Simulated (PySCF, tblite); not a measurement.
# Br2ClH5Si4: geometry, infrared bands and NMR shifts

Aim: predict the infrared bands and NMR shifts of Br2ClH5Si4 (`Cl[Si@@H]1[SiH2][SiH2][Si]1(Br)Br`).

Computed with tblite 0.8.0 and PySCF 2.14.0, with density-fitted response routines of our own, on a single molecule in the gas phase. Atoms are numbered from 0 throughout.

## (1) Starting geometry

12 atoms, charge 0, multiplicity 1; geometry from: force field or distance geometry start.

Bonds of the start (Å): Cl0–Si1 2.08, Si1–Si2 2.24, Si2–Si3 2.26, Si3–Si4 2.24, Si4–Br5 2.26, Si4–Br6 2.25, Si4–Si1 2.24, Si1–H7 1.48, Si2–H8 1.46, Si2–H9 1.46, Si3–H10 1.46, Si3–H11 1.45.

## (2) Relaxing the molecule with GFN2-xTB

Job settings and geometry (Å):

```
{"job": {"kind": "relax", "xc": "GFN2-xTB", "basis": "xTB"}, "charge": 0, "multiplicity": 1}
Cl     1.955100    -1.125500    -2.008300
Si     1.448200    -0.453300    -0.109900
Si    -0.415400    -1.425200     0.670400
Si    -1.520900     0.207100    -0.436800
Si     0.292900     1.460700    -0.024400
Br     0.320100     2.334300     2.059000
Br     0.809200     2.910300    -1.667600
H      2.536200    -0.474500     0.888800
H     -0.532100    -2.757300     0.088400
H     -0.527300    -1.361500     2.126800
H     -2.706400     0.716500     0.252700
H     -1.658600    -0.032400    -1.865100
```

Launch:

```console
$ OMP_NUM_THREADS=1 python probes_run.py task.json out
```

One launch serves the whole session: the jobs run in the order shown.

Log:

```text
step      E/eV     max force
  0    -604.78986    2.888
  1    -605.01861    1.132
  2    -605.12298    0.872
  3    -605.22435    0.935
  4    -605.34713    1.239
  5    -605.44470    1.123
  6    -605.50884    0.662
  7    -605.55630    0.492
  8    -605.59250    0.465
  9    -605.62166    0.595
 10    -605.65035    0.463
 11    -605.66408    0.228
 12    -605.66936    0.169
 13    -605.67369    0.193
 14    -605.67993    0.265
 15    -605.68775    0.270
 16    -605.69388    0.220
 17    -605.69694    0.135
 18    -605.69829    0.100
 19    -605.69908    0.072
 20    -605.69992    0.072
 21    -605.70060    0.065
 22    -605.70114    0.065
 23    -605.70177    0.088
 24    -605.70287    0.132
 25    -605.70458    0.170
 26    -605.70653    0.153
 27    -605.70784    0.078
 28    -605.70836    0.058
 29    -605.70871    0.058
 30    -605.70932    0.076
 31    -605.71038    0.128
 32    -605.71223    0.214
 33    -605.71510    0.276
 34    -605.71877    0.264
 35    -605.72239    0.180
 36    -605.72499    0.163
 37    -605.72631    0.106
 38    -605.72731    0.091
 39    -605.72845    0.100
 40    -605.72991    0.113
 41    -605.73145    0.115
 42    -605.73277    0.111
 43    -605.73377    0.074
 44    -605.73444    0.071
 45    -605.73496    0.073
 46    -605.73547    0.072
 47    -605.73629    0.081
 48    -605.73705    0.100
 49    -605.73822    0.108
 50    -605.73925    0.121
 51    -605.74023    0.118
 52    -605.74112    0.103
 53    -605.74196    0.110
 54    -605.74267    0.089
 55    -605.74330    0.071
 56    -605.74400    0.066
 57    -605.74492    0.076
 58    -605.74577    0.069
 59    -605.74620    0.045
 60    -605.74641    0.039
 61    -605.74665    0.042
 62    -605.74709    0.063
 63    -605.74775    0.082
 64    -605.74848    0.093
 65    -605.74909    0.063
 66    -605.74943    0.043
 67    -605.74959    0.036
 68    -605.74978    0.035
 69    -605.74992    0.034
 70    -605.75004    0.033
 71    -605.75016    0.032
 72    -605.75029    0.026
 73    -605.75037    0.019
 74    -605.75043    0.020
 75    -605.75048    0.021
 76    -605.75053    0.022
 77    -605.75059    0.025
 78    -605.75068    0.021
 79    -605.75078    0.023
 80    -605.75083    0.018
 81    -605.75086    0.010
```

Along the way: (not every step is listed)

| step | energy from step 0 (eV) | largest force (eV/Å) |
| --- | --- | --- |
| 0 | 0.0000 | 2.8876 |
| 1 | -0.2287 | 1.1320 |
| 2 | -0.3331 | 0.8722 |
| 3 | -0.4345 | 0.9354 |
| 4 | -0.5573 | 1.2390 |
| 5 | -0.6548 | 1.1228 |
| 6 | -0.7190 | 0.6615 |
| 7 | -0.7664 | 0.4917 |
| 8 | -0.8026 | 0.4652 |
| 14 | -0.8901 | 0.2651 |
| 20 | -0.9101 | 0.0719 |
| 26 | -0.9167 | 0.1529 |
| 32 | -0.9224 | 0.2136 |
| 38 | -0.9375 | 0.0914 |
| 44 | -0.9446 | 0.0711 |
| 50 | -0.9494 | 0.1208 |
| 56 | -0.9541 | 0.0656 |
| 62 | -0.9572 | 0.0625 |
| 68 | -0.9599 | 0.0355 |
| 74 | -0.9606 | 0.0199 |
| 76 | -0.9607 | 0.0223 |
| 77 | -0.9607 | 0.0254 |
| 78 | -0.9608 | 0.0214 |
| 79 | -0.9609 | 0.0232 |
| 80 | -0.9610 | 0.0185 |
| 81 | -0.9610 | 0.0099 |

Distances of close pairs at the start and the end, largest changes first:

| bond | before (Å) | after (Å) | change (Å) |
| --- | --- | --- | --- |
| Si3–Si4 | 2.243 | 2.386 | +0.143 |
| Si1–Si4 | 2.237 | 2.380 | +0.143 |
| Si1–Si2 | 2.242 | 2.371 | +0.129 |
| Si2–Si3 | 2.261 | 2.365 | +0.104 |
| Cl0–Si1 | 2.077 | 2.043 | -0.034 |
| Si4–Br5 | 2.259 | 2.273 | +0.014 |
| Si1–H7 | 1.477 | 1.464 | -0.013 |
| Si3–H11 | 1.455 | 1.466 | +0.012 |

The end geometry stands in the next job.

## (3) Infrared spectrum with GFN2-xTB

Job settings and geometry (Å):

```
{"job": {"kind": "ir", "xc": "GFN2-xTB", "basis": "xTB"}, "charge": 0, "multiplicity": 1}
Cl     2.610486    -1.040898    -1.517714
Si     1.619022    -0.480369     0.177924
Si    -0.432033    -1.644020     0.427624
Si    -1.698539     0.251105    -0.203278
Si     0.342228     1.487873    -0.225142
Br     0.475013     2.963210     1.499443
Br     0.810746     2.792076    -2.012516
H      2.646255    -0.429417     1.219345
H     -0.617503    -2.840492    -0.397557
H     -0.686232    -2.083564     1.803564
H     -2.709395     0.782088     0.714945
H     -2.358850     0.241722    -1.512666
```

Log:

```text
mode    cm-1     km/mol
  1      23.9      0.30
  2      37.4      0.53
  3      69.2      1.33
  4      73.7      5.18
  5      89.4     12.10
  6     114.8      6.38
  7     122.3      6.26
  8     174.7      0.09
  9     262.8      4.86
 10     286.1     18.43
 11     333.5      4.37
 12     344.0      9.90
 13     357.8      3.80
 14     379.1     21.04
 15     382.5      6.02
 16     425.3     13.43
 17     442.6     94.83
 18     452.6     54.49
 19     466.0      4.02
 20     508.1     48.32
 21     566.7    378.48
 22     593.1    443.32
 23     612.1     77.92
 24     792.8    248.66
 25     816.7    324.04
 26    2196.7    130.00
 27    2203.7     33.17
 28    2219.2    347.17
 29    2222.5    295.28
 30    2231.4    279.17
```

Which atoms move in the most intense modes:

```csv
cm⁻¹,km/mol,atoms
567,378.5,"H7 31 %, H9 23 %, H8 21 %"
593,443.3,"H7 28 %, H11 24 %, H10 22 %"
793,248.7,"H11 26 %, H10 26 %, H8 22 %, H9 22 %"
817,324.0,"H8 26 %, H9 25 %, H10 22 %, H11 21 %"
2197,130.0,H7 80 %
2219,347.2,"H9 48 %, H11 27 %, H8 12 %"
2222,295.3,"H8 51 %, H11 32 %, H10 12 %"
2231,279.2,"H10 67 %, H8 26 %"
```

## (4) NMR shieldings: PBE0/pcSseg-1

Settings changed since step 3:

```diff
@@ -1,2 +1,2 @@
-{"job": {"kind": "ir", "xc": "GFN2-xTB", "basis": "xTB"}, "charge": 0, "multiplicity": 1}
+{"job": {"kind": "nmr", "xc": "PBE0", "basis": "pcSseg-1"}, "charge": 0, "multiplicity": 1}
 Cl     2.610486    -1.040898    -1.517714
```

Method: GIAO PBE0/pcSseg-1 NMR shielding, non-relativistic, gas phase.

Log:

```text
coarse grid: 58992 points
cycle   1  E = -6767.7355477929  dE = -1.922e+00  |g| = 1.002e+00  |ddm| = 3.744e+00
cycle   2  E = -6767.7068029610  dE =  2.874e-02  |g| = 6.273e-01  |ddm| = 1.271e+00
cycle   3  E = -6767.7628499301  dE = -5.605e-02  |g| = 2.963e-01  |ddm| = 1.196e+00
cycle   4  E = -6767.7907868399  dE = -2.794e-02  |g| = 5.954e-02  |ddm| = 4.739e-01
cycle   5  E = -6767.7912856077  dE = -4.988e-04  |g| = 9.925e-03  |ddm| = 6.746e-02
cycle   6  E = -6767.7913085664  dE = -2.296e-05  |g| = 2.551e-03  |ddm| = 1.852e-02
cycle   7  E = -6767.7913103921  dE = -1.826e-06  |g| = 7.521e-04  |ddm| = 4.955e-03
final grid: 112464 points
cycle   8  E = -6767.7912841113  dE = -6.952e-09  |g| = 8.825e-04  |ddm| = 3.049e-03
cycle   9  E = -6767.7912840221  dE =  8.926e-08  |g| = 1.051e-03  |ddm| = 2.926e-03
cycle  10  E = -6767.7912843152  dE = -2.932e-07  |g| = 7.465e-05  |ddm| = 1.598e-03
cycle  11  E = -6767.7912843163  dE = -1.120e-09  |g| = 1.126e-05  |ddm| = 1.033e-04
cycle  12  E = -6767.7912843164  dE = -1.091e-11  |g| = 4.520e-06  |ddm| = 1.969e-05
converged SCF energy = -6767.7912843164

GIAO shielding tensors (ppm)
atom      isotropic    diamagn.    paramagn.     s11        s22        s33       span
  0 Cl    1015.885    1147.840    -131.955    932.216   1032.109   1083.329    151.113
  1 Si     322.576     877.289    -554.714    271.653    327.825    368.248     96.595
  2 Si     452.502     879.507    -427.004    422.589    446.380    488.537     65.948
  3 Si     411.311     879.252    -467.941    355.744    397.649    480.539    124.795
  4 Si     268.816     874.608    -605.792    239.741    273.172    293.535     53.794
  5 Br    2394.480    3124.116    -729.635   2063.295   2472.576   2647.570    584.275
  6 Br    2324.611    3123.244    -798.633   2020.816   2324.689   2628.326    607.510
  7 H       25.463      27.913      -2.450     21.908     24.476     30.003      8.095
  8 H       27.724      28.240      -0.517     23.974     25.073     34.123     10.149
  9 H       27.698      28.467      -0.769     24.436     24.765     33.892      9.456
 10 H       27.314      28.277      -0.962     23.420     25.690     32.833      9.412
 11 H       27.184      28.411      -1.227     23.464     25.473     32.615      9.151
```

It took 2.3 min on 1 thread of Arm Neoverse N1, shared host; peak memory 1 GiB.

Shifts follow as δ = σ(reference) − σ, with reference shieldings (ppm) from runs at the same level and on the same kind of geometry: ¹H TMS 31.72, ²⁹Si TMS 349.2, ³⁵Cl HCl 950, ⁷⁹Br HBr 2622. The references are single molecules in the gas phase.

| atoms | environment | σ (ppm) | δ (ppm) |
| --- | --- | --- | --- |
| H7 | hydrogen on a silicon bonded to Cl, 2 Si, in a 4-membered ring | 25.46 | 6.25 |
| H11 | hydrogen on a silicon bonded to 2 Si, in a 4-membered ring | 27.18 | 4.53 |
| H10 | hydrogen on a silicon bonded to 2 Si, in a 4-membered ring | 27.31 | 4.40 |
| H9 | hydrogen on a silicon bonded to 2 Si, in a 4-membered ring | 27.70 | 4.02 |
| H8 | hydrogen on a silicon bonded to 2 Si, in a 4-membered ring | 27.72 | 3.99 |
| Cl0 | chlorine bonded to Si | 1016 | -66 |
| Si4 | silicon bonded to 2 Br, 2 Si, in a 4-membered ring | 268.8 | 80.3 |
| Si1 | silicon bonded to Cl, 2 Si, H, in a 4-membered ring | 322.6 | 26.6 |
| Si3 | silicon bonded to 2 Si, 2 H, in a 4-membered ring | 411.3 | -62.2 |
| Si2 | silicon bonded to 2 Si, 2 H, in a 4-membered ring | 452.5 | -103.3 |
| Br6 | bromine bonded to Si | 2325 | 297 |
| Br5 | bromine bonded to Si | 2394 | 228 |

Charges from the same density, by scheme (e):

| atoms | Mulliken | IAO | Hirshfeld | ESP fit |
| --- | --- | --- | --- | --- |
| Cl0 | -0.29 | -0.29 | -0.12 | -0.17 |
| Si1 | 0.27 | 0.39 | 0.19 | 0.30 |
| Si2 | 0.03 | 0.15 | 0.15 | 0.01 |
| Si3 | 0.10 | 0.16 | 0.16 | 0.25 |
| Si4 | 0.48 | 0.37 | 0.16 | -0.13 |
| Br5 | -0.33 | -0.24 | -0.12 | -0.08 |
| Br6 | -0.31 | -0.21 | -0.11 | -0.05 |

Mayer bond orders: Cl0–Si1 0.94, Si1–Si2 0.83, Si2–Si3 0.86, Si3–Si4 0.80, Si4–Br5 0.88, Si4–Br6 0.95, Si4–Si1 0.76.

Ring of atoms Si1, Si2, Si3, Si4: NICS(0) 0.7, NICS(1) -1.3, NICS(1)zz 3.6 ppm (means of both faces).

Orbitals, density, ELF and potential are computed afterwards from the orbital file.

Frontier orbitals at PBE0/pcSseg-1, with the share of their density that lies nearest to each atom:

```
orbital  energy (eV)                                            lies on
   HOMO        -7.46  Si1, Si3, Si4 about 16 % each; Br5 16 %; Br6 12 %
   LUMO        -2.57        Si4 23 %; Si1 16 %; Si2, Si3 about 8 % each
```

ELF in a plane through or near 4 of the atoms.

Ten even steps from ' ' (0.00) to '@' (0.98):
```
                                                        
                                                        
                            ..                          
                        --******::                      
                      ::**@@@@%%++..                    
                  ..::--**##%%%%++..                    
                ..--**++  ====..==--..                  
              ..--**@@@@::++++..%%%%==..                
          ..::--::..--@@@@++++@@@@##==::..              
          ::++++..####::**::--##..++::::--........      
          ::==++..==::++**::--**..##++::==::::::..      
            ..--==**@@@@**--**@@%%--::--::::::::..      
              ..--##@@====##==**@@%%==..  ......        
                  ::==..--++::::++--..                  
                    ..::------::..                      
                      ....::....                        
                                                        
                                                        
                                                        
                                                        
```
The map spans 11.6 Å across and 10.8 Å up, centred on the molecule. Atoms in the plane (x, y in Å): Si1 (-0.2, -1.7), Si2 (-1.7, 0.1), Si3 (0.0, 1.7), Si4 (1.5, -0.1).

On the surface of density 0.002 e/bohr³ the electrostatic potential runs from -0.55 V near Br6 to 1.81 V near Si1.

## (5) Results

| quantity | value |
| --- | --- |
| strongest single infrared mode (GFN2-xTB) | 593 cm⁻¹, 443 km/mol |
| zero-point energy (GFN2-xTB) | 28.3 kcal/mol |
| ¹H shifts against TMS (PBE0/pcSseg-1) | 6.25, 4.53, 4.40, 4.02, 3.99 ppm |
| ³⁵Cl shifts against HCl (PBE0/pcSseg-1) | -66 ppm |
| ²⁹Si shifts against TMS (PBE0/pcSseg-1) | 80.3, 26.6, -62.2, -103.3 ppm |
| ⁷⁹Br shifts against HBr (PBE0/pcSseg-1) | 297, 228 ppm |
| surface potential, least and greatest | -0.55 V and 1.81 V |

What this shows: The optimisation took 81 steps and gained 0.961 eV; among the close pairs (by a distance rule), Si3–Si4 changed most, from 2.243 to 2.386 Å. No mode is imaginary among the 30: a minimum at this level. The strongest single mode, at 593 cm⁻¹, has its largest shares on H7, H11 and H10 (the list is cut at 3 atoms). Unscaled tight-binding wavenumbers are off by several per cent, some by more. Its intensities can rank the bands wrongly. By nearest atom (PBE0/pcSseg-1), the HOMO sits on Si1, Si3, Si4 about 16 % each; Br5 16 % and the LUMO on Si4 23 %; Si1 16 %. Spin-orbit coupling is left out, which matters for shieldings and couplings at and beside the heavy atoms.
